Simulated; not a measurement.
# NiH2O2: the cost of one run

Computed with an electronic-structure code (DFT PBE+U (U_eff = 6.2 eV on Ni 3d), scalar-relativistic, plane waves, PAW, unless a step's input says otherwise).

The runs add the D3(BJ) dispersion term to the functional named.

### 1 The structure to begin with

Symmetry: P-3m1, No. 164, trigonal system. Conventional cell: a = 3.198 Å, b = 3.198 Å, c = 4.522 Å, α = 90.00°, β = 90.00°, γ = 120.00°. Ni (site symmetry -3m) is surrounded by 6 O at 2.11 Å. H (site symmetry 3m) is surrounded by 1 O at 0.97 Å. O (site symmetry 3m) has 1 H at 0.97 Å as nearest neighbours.

Coordinates:

```
CELL_PARAMETERS angstrom
3.19818 0.00000 0.00000
-1.59909 2.76970 0.00000
0.00000 0.00000 4.52174
ATOMIC_POSITIONS crystal
Ni 0.00000 0.00000 0.00000
H 0.33333 0.66667 0.44119
H 0.66667 0.33333 0.55881
O 0.33333 0.66667 0.22665
O 0.66667 0.33333 0.77335
```

This cell comes from an earlier session at PBE+U (U_eff = 6.2 eV on Ni 3d): 8.011 Å³/atom at 0.02 GPa, on a 6×6×4 mesh.

### 2 Antiferromagnetic, propagation vector (0, 0, 1/2)

input.yaml

```yaml
crystal:
  lattice:
    - [3.1981753913, 0.0, 0.0]
    - [-1.5990876956, 2.7697011346, 0.0]
    - [0.0, 0.0, 9.0434863884]
  atoms:
    - { symbol: Ni, position: [0.0, 0.0, 0.0], spin: 2.0 }
    - { symbol: H, position: [0.3333333333, 0.6666666667, 0.2205974913] }
    - { symbol: H, position: [0.6666666667, 0.3333333333, 0.2794025087] }
    - { symbol: O, position: [0.3333333333, 0.6666666667, 0.1133230987] }
    - { symbol: O, position: [0.6666666667, 0.3333333333, 0.3866769013] }
    - { symbol: Ni, position: [0.0, 0.0, 0.5], spin: -2.0 }
    - { symbol: H, position: [0.3333333333, 0.6666666667, 0.7205974913] }
    - { symbol: H, position: [0.6666666667, 0.3333333333, 0.7794025087] }
    - { symbol: O, position: [0.3333333333, 0.6666666667, 0.6133230987] }
    - { symbol: O, position: [0.6666666667, 0.3333333333, 0.8866769013] }
basis:
  ecutwfc: 300
  ecutrho_ratio: 4
kpoints:
  mp_grid: { grid: [6, 6, 2] }
hamiltonian:
  xc: pbe
  hubbard: { sites: [{ species: Ni, l: d, u_eff: 6.2 }] }
  dispersion: d3bj
scf:
  occupations: { method: gaussian, width: 0.05 }
output:
  forces: true
  stress: true
  eigenvalues: true
  populations: true
  hubbard: { sites: [{ species: Ni, l: d }] }
magnetization:
  spin_polarized: true
```

Command:

```console
dft run input.yaml --threads 2 --pin off --max-ram 5120MiB --backend cpu --events-out ev --progress --plain --runs-dir out
```

What time and memory should one allow on 2 threads of Intel Xeon 6975P-C (Granite Rapids), shared host?

About 2.4 s, with a peak of 0.49 GiB.
